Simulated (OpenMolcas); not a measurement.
**InPH6 (SMILES [PH3+][InH3-]): r2SCAN/ANO-R1 (sfX2C, RICD fitting)**

Aim: an energy scan of InPH6. 

The calculation is run with OpenMolcas 26.06.

3 further runs of the same task are left out: 3 set aside as unsound or not needed.

### 1 The system as given

The species is InPH6 (8 atoms), meant as a singlet with charge 0. SMILES: `[PH3+][InH3-]`. The shape is that of a PBE0-D4/def2-TZVP optimisation.

Bond lengths: P1–In2 2.782 Å, P1–H3 1.411 Å, P1–H4 1.411 Å, P1–H5 1.411 Å, In2–H6 1.731 Å, In2–H7 1.731 Å, In2–H8 1.731 Å. Some angles: P1–In2–H6 95.3°, P1–In2–H7 95.1°, P1–In2–H8 95.2°, In2–P1–H3 119.8°, In2–P1–H4 119.6°, In2–P1–H5 119.7°, H6–In2–H7 119.2°, H6–In2–H8 119.2°, H7–In2–H8 119.2°, H3–P1–H4 97.6°.

### 2 The energy along one coordinate at r2SCAN/ANO-R1 (sfX2C, RICD fitting)

Contents of point1.xyz:

```xyz
8
R = 2.504
P     -0.451939     0.046369    -0.787945
In     0.822000    -0.099900     1.362800
H     -1.856139    -0.093431    -0.783145
H     -0.177539    -0.871931    -1.823445
H     -0.385439     1.224269    -1.562145
H      0.023300     1.240800     2.111900
H      2.376100     0.140700     0.638900
H      0.307400    -1.708800     1.741800
```

Contents of mol.input:

```
* H6InP Kohn-Sham DFT

&GATEWAY
  COORD=point1.xyz
  BASIS=ANO-R1
  GROUP=NoSym
  RICD

&SEWARD

&SCF
  KSDFT=2
  1.0 MGGA_X_R2SCAN
  1.0 MGGA_C_R2SCAN
  ITERATIONS=100
  PRORBITALS=0
>>> ForEach K in (1, 2, 3, 4, 5, 6, 7, 8)

&GATEWAY
  COORD=$CurrDir/point$K.xyz
  BASIS=ANO-R1
  GROUP=NoSym
  RICD

&SEWARD

&SCF
  KSDFT=2
  1.0 MGGA_X_R2SCAN
  1.0 MGGA_C_R2SCAN
  ITERATIONS=100
  PRORBITALS=0
  FILEORB=$Project.ScfOrb
>>> EndDo
```

Launch:

```
$ export MOLCAS_MEM=1860
$ pymolcas mol.input > mol.log
```

The log of the run:

```text
--- Start Module: gateway ---

                                              &GATEWAY

                       available to each process: 1.9 GB of memory, 1 thread

++    Symmetry information:
      ---------------------

                    Character Table for C1

                             E
                    a        1  x, y, xy, Rz, z, xz, Ry, yz, Rx, I
--

++    Basis set information:
      ----------------------

      Basis set label: P.ANO-R...4S3P1D.

      Electronic valence basis set:
      ------------------
      Associated Effective Charge  15.000000 au
      Associated Actual Charge     15.000000 au
      Nuclear Model: Finite nucleus - Gaussian distribution
        Gaussian exponent, Xi/bohr**(-2):  4.11175E+08

      Shell  nPrim  nBasis  Cartesian Spherical Contaminant
         s      16       4        X
         p      11       3        X
         d       7       1                 X

      Basis set label: IN.ANO-R...6S5P3D1F.

      Electronic valence basis set:
      ------------------
      Associated Effective Charge  49.000000 au
      Associated Actual Charge     49.000000 au
      Nuclear Model: Finite nucleus - Gaussian distribution
        Gaussian exponent, Xi/bohr**(-2):  1.95486E+08

      Shell  nPrim  nBasis  Cartesian Spherical Contaminant
         s      23       6        X
         p      18       5        X
         d      12       3                 X
         f       6       1                 X

      Basis set label: H.ANO-R...2S1P.

      Electronic valence basis set:
      ------------------
      Associated Effective Charge   1.000000 au
      Associated Actual Charge      1.000000 au
      Nuclear Model: Finite nucleus - Gaussian distribution
        Gaussian exponent, Xi/bohr**(-2):  2.12482E+09

      Shell  nPrim  nBasis  Cartesian Spherical Contaminant
         s       7       2        X
         p       4       1        X
--

++    Molecular structure info:
      -------------------------

                    ************************************************
                    **** Cartesian Coordinates / bohr, angstrom ****
                    ************************************************

     Center  Label                x              y              z                     x              y              z
        1      P1              -0.854041       0.087625      -1.489000             -0.451939       0.046369      -0.787945
        2      IN2              1.553355      -0.188784       2.575319              0.822000      -0.099900       1.362800
        3      H3              -3.507594      -0.176559      -1.479930             -1.856139      -0.093431      -0.783145
[... 4 lines of this table left out ...]
        8      H8               0.580902      -3.229164       3.291525              0.307400      -1.708800       1.741800

                    ***************************************
                    *    InterNuclear Distances / bohr    *
                    ***************************************

               1 P1            2 IN2           3 H3            4 H4            5 H5            6 H6
    1 P1       0.000000
    2 IN2      4.731875        0.000000
    3 H3       2.666687        6.485244        0.000000
    4 H4       2.666343        6.476901        4.011379        0.000000
    5 H5       2.666628        6.482239        4.011445        4.011188        0.000000
    6 H6       5.994222        3.271219        6.992944        8.449191        6.985842        0.000000
    7 H7       5.988551        3.271545        8.448762        6.971434        6.980439        5.642539
    8 H8       5.992793        3.271472        6.985770        6.980866        8.450895        5.643238

               7 H7            8 H8
    7 H7       0.000000
    8 H8       5.642837        0.000000

                    *******************************************
                    *    InterNuclear Distances / angstrom    *
                    *******************************************

               1 P1            2 IN2           3 H3            4 H4            5 H5            6 H6
    1 P1       0.000000
    2 IN2      2.504001        0.000000
    3 H3       1.411150        3.431844        0.000000
    4 H4       1.410968        3.427429        2.122730        0.000000
    5 H5       1.411119        3.430253        2.122765        2.122629        0.000000
    6 H6       3.172005        1.731054        3.700507        4.471119        3.696748        0.000000
    7 H7       3.169005        1.731227        4.470892        3.689124        3.693889        2.985903
    8 H8       3.171250        1.731188        3.696710        3.694115        4.472021        2.986273

               7 H7            8 H8
    7 H7       0.000000
    8 H8       2.986061        0.000000

                    **************************************
                    *    Valence Bond Angles / degree    *
                    **************************************
                          Atom centers                 Phi
                      3 H3       1 P1       4 H4        97.56
                      3 H3       1 P1       5 H5        97.55
                      4 H4       1 P1       5 H5        97.55
--

            Nuclear Potential Energy            249.82406990 au

--- Stop Module: gateway /rc=_RC_ALL_IS_WELL_ ---
--- Module gateway spent 10 seconds ---

--- Start Module: seward ---

                                              &SEWARD

                       available to each process: 1.9 GB of memory, 1 thread

[... 47 lines left out ...]
      Nuclear repulsion energy =  249.82406990
[... 63 lines left out ...]
                                   [...]      iterations: Energy and convergence statistics
[... 22 lines left out ...]
 *                                             SCF/KS-DFT Program, Final results                                             *
[... 83 lines left out ...]
      Dipole Moment (debye):
[... 257 lines left out ...]
++ Convergence information
[... 10 lines left out ...]
       Convergence after   2 Iterations
[... 4 lines left out ...]
 *                                                       Final Results                                                       *
[... 279 lines left out ...]
      Nuclear repulsion energy =  232.10548059
[... 63 lines left out ...]
                                   [...]      iterations: Energy and convergence statistics
[... 19 lines left out ...]
 *                                             SCF/KS-DFT Program, Final results                                             *
[... 83 lines left out ...]
      Dipole Moment (debye):
[... 259 lines left out ...]
++ Convergence information
[... 16 lines left out ...]
       Convergence after   8 Iterations
[... 4 lines left out ...]
 *                                                       Final Results                                                       *
[... 279 lines left out ...]
      Nuclear repulsion energy =  199.73814079
[... 63 lines left out ...]
                                   [...]      iterations: Energy and convergence statistics
[... 19 lines left out ...]
 *                                             SCF/KS-DFT Program, Final results                                             *
[... 84 lines left out ...]
      Dipole Moment (debye):
[... 259 lines left out ...]
++ Convergence information
[... 16 lines left out ...]
       Convergence after   8 Iterations
[... 4 lines left out ...]
 *                                                       Final Results                                                       *
[... 280 lines left out ...]
      Nuclear repulsion energy =  164.71031855
[... 63 lines left out ...]
                                   [...]      iterations: Energy and convergence statistics
[... 19 lines left out ...]
 *                                             SCF/KS-DFT Program, Final results                                             *
[... 84 lines left out ...]
      Dipole Moment (debye):
[... 259 lines left out ...]
++ Convergence information
[... 15 lines left out ...]
       Convergence after   7 Iterations
[... 4 lines left out ...]
 *                                                       Final Results                                                       *
[... 282 lines left out ...]
      Nuclear repulsion energy =  135.74293055
[... 59 lines left out ...]
      Input vectors read from INPORB
      Orbital file label: * RKS-DFT orbitals / -999_CUSTOM_FUNCTIO

++ Convergence information
                                   [...]      iterations: Energy and convergence statistics

Iter     Tot. [...]      One-elec.       Two-elec.     Energy      Max Dij or  Max Fij      DNorm      TNorm      AccCon     Time
         Energy          Energy          Energy        Change      Delta Norm                                                in Sec.

 The total and one-electron energies are shifted by a value of      6000. a.u.

   1  -226.695559054 -3026.870010848  2664.431521245   0.00E+00    2.87E-02*   2.62E-03*    1.16E+01   6.00E+02   None         1.
   2  -226.695661250 -3026.871590642  2664.432998842  -1.02E-04*   2.77E-03*   7.21E-04*    9.70E-02   6.00E+02   EDIIS        1.
   3  -226.695661230 -3026.865462324  2664.426870544   1.97E-08*   2.08E-04*   3.23E-04*    1.09E-02   6.00E+02   c2DIIS       1.
   4  -226.695665900 -3026.872125172  2664.433528723  -4.67E-06*   1.54E-04    4.17E-05     1.13E-03   6.00E+02   QNRc2DIIS    1.
   5  -226.695665903 -3026.867622626  2664.429026173  -2.92E-09*   7.29E-05    3.92E-05     5.59E-04   6.00E+02   QNRc2DIIS    1.
   6  -226.695665915 -3026.870457550  2664.431861086  -1.14E-08*   7.67E-06    2.08E-06     2.60E-04   6.00E+02   QNRc2DIIS    1.
   7  -226.695665915 -3026.870037572  2664.431441108  -9.46E-11    1.00E-06    5.17E-07     3.65E-05   6.00E+02   QNRc2DIIS    1.

       Convergence after   7 Iterations
--

 *****************************************************************************************************************************
 *                                             SCF/KS-DFT Program, Final results                                             *
 *                                                       Final Results                                                       *
 *****************************************************************************************************************************

::    Total KS-DFT energy                           -6226.6956659146
      One-electron energy                           -9026.8700375720
      Two-electron energy                            2664.4314411078
      Nuclear repulsion energy                        135.7429305497
      Kinetic energy (interpolated)                  7041.2406173768
      Virial theorem                                    0.8843179781
      Total spin, S(S+1)                                0.0000000000
      Total spin, S                                     0.0000000000
      Max non-diagonal density matrix element           0.0000007157
      Max non-diagonal Fock matrix element              0.0000001642

      No orbitals printed

++    Molecular charges:
      ------------------

      Mulliken charges per centre
      ---------------------------

                P1      IN2     H3      H4      H5      H6      H7      H8
      Total   15.2265 48.4113  0.9242  0.9241  0.9242  1.1965  1.1966  1.1966

      N-E     -0.2265  0.5887  0.0758  0.0759  0.0758 -0.1965 -0.1966 -0.1966

      Total electronic charge=   70.000000

      Total            charge=   -0.000000
--

++    Static properties:
      ------------------

      LoProp Charges per center

                   P1       IN2      H3       H4       H5       H6       H7       H8
      Nuclear     15.0000  49.0000   1.0000   1.0000   1.0000   1.0000   1.0000   1.0000
      Electronic -15.2333 -48.5021  -0.9219  -0.9218  -0.9219  -1.1663  -1.1663  -1.1663

      Total       -0.2333   0.4979   0.0781   0.0782   0.0781  -0.1663  -0.1663  -0.1663
--

++    Natural Bond Order analysis
      ---------------------------
      Based on LoProp computed density
      -------------------------------------------------------------------------------------
      Atom A       Atom B       Bond Order
        P1           H3             0.778
      -------------------------------------------------------------------------------------
      NBO located      1.555 electrons involved in    1 bonds.
      NBO located      0.955 non-bonded electrons on atom P1
      NBO located      0.994 non-bonded electrons on atom P1
      NBO located      1.000 non-bonded electrons on atom P1
      NBO located      0.997 non-bonded electrons on atom P1
      NBO located      0.999 non-bonded electrons on atom P1
      NBO located      1.019 non-bonded electrons on atom IN2
      NBO located      1.005 non-bonded electrons on atom IN2
      NBO located      1.005 non-bonded electrons on atom IN2
      NBO located      0.995 non-bonded electrons on atom IN2
      NBO located      0.997 non-bonded electrons on atom IN2
      NBO located      0.999 non-bonded electrons on atom IN2
      NBO located      0.999 non-bonded electrons on atom IN2
      NBO located      1.000 non-bonded electrons on atom IN2
      NBO located      1.000 non-bonded electrons on atom IN2
      NBO located      1.000 non-bonded electrons on atom IN2
      NBO located      1.000 non-bonded electrons on atom IN2
      NBO located      1.000 non-bonded electrons on atom IN2
      NBO located      1.000 non-bonded electrons on atom IN2
      NBO located      1.000 non-bonded electrons on atom IN2
      NBO located      1.000 non-bonded electrons on atom IN2
      NBO located      1.000 non-bonded electrons on atom IN2
      NBO located      1.000 non-bonded electrons on atom IN2
      NBO located      1.000 non-bonded electrons on atom IN2
      NBO located      1.000 non-bonded electrons on atom IN2
      NBO located      1.000 non-bonded electrons on atom IN2
      NBO located      1.000 non-bonded electrons on atom IN2
      The remaining    9.446 electrons are to be considered as diffuse
--

++    Molecular properties:
      ---------------------

      Charge (e):
                      =   -0.0000
      Dipole Moment (debye):
      Origin of the operator (angstrom)=    0.0565   -0.0120    0.0703
                   X= -7.4824E-01               Y=  8.4839E-02               Z= -1.2634E+00           Total=  1.4708E+00
      Quadrupole Moment (debye*angstrom):
      Origin of the operator (angstrom)=    0.0565   -0.0120    0.0703
                  XX= -4.3180E+01              XY= -3.4759E-01              XZ=  5.1208E+00              YY= -4.6174E+01
                  YZ= -5.8566E-01              ZZ= -3.7573E+01
      In traceless form (debye*angstrom)
                  XX= -1.3063E+00              XY= -5.2138E-01              XZ=  7.6812E+00              YY= -5.7980E+00
                  YZ= -8.7849E-01              ZZ=  7.1043E+00
--

--- Stop Module: scf /rc=_RC_ALL_IS_WELL_ ---
--- Module scf spent 5 seconds ---

>>> END FOREACH

.##################.
.# Happy landing! #.
.##################.

    Timing: Wall=208.32 User=184.38 System=21.44
```

Run time: 3.5 min. Hardware: 1 thread of AMD EPYC 7R43 (Zen 3), shared host; peak memory 0.28 GiB.

The scan, from its lowest point:

```csv
In2–P1 (Å),energy (kJ/mol)
2.504,15.2
2.782,0.0
3.060,7.3
3.477,26.7
4.034,46.5
4.729,58.7
5.564,64.1
6.676,66.2
```

### 3 Summary of results

At r2SCAN/ANO-R1 (sfX2C, RICD fitting):

| quantity | value |
| --- | --- |
| lowest energy of the scan | -6226.72088 Eh |
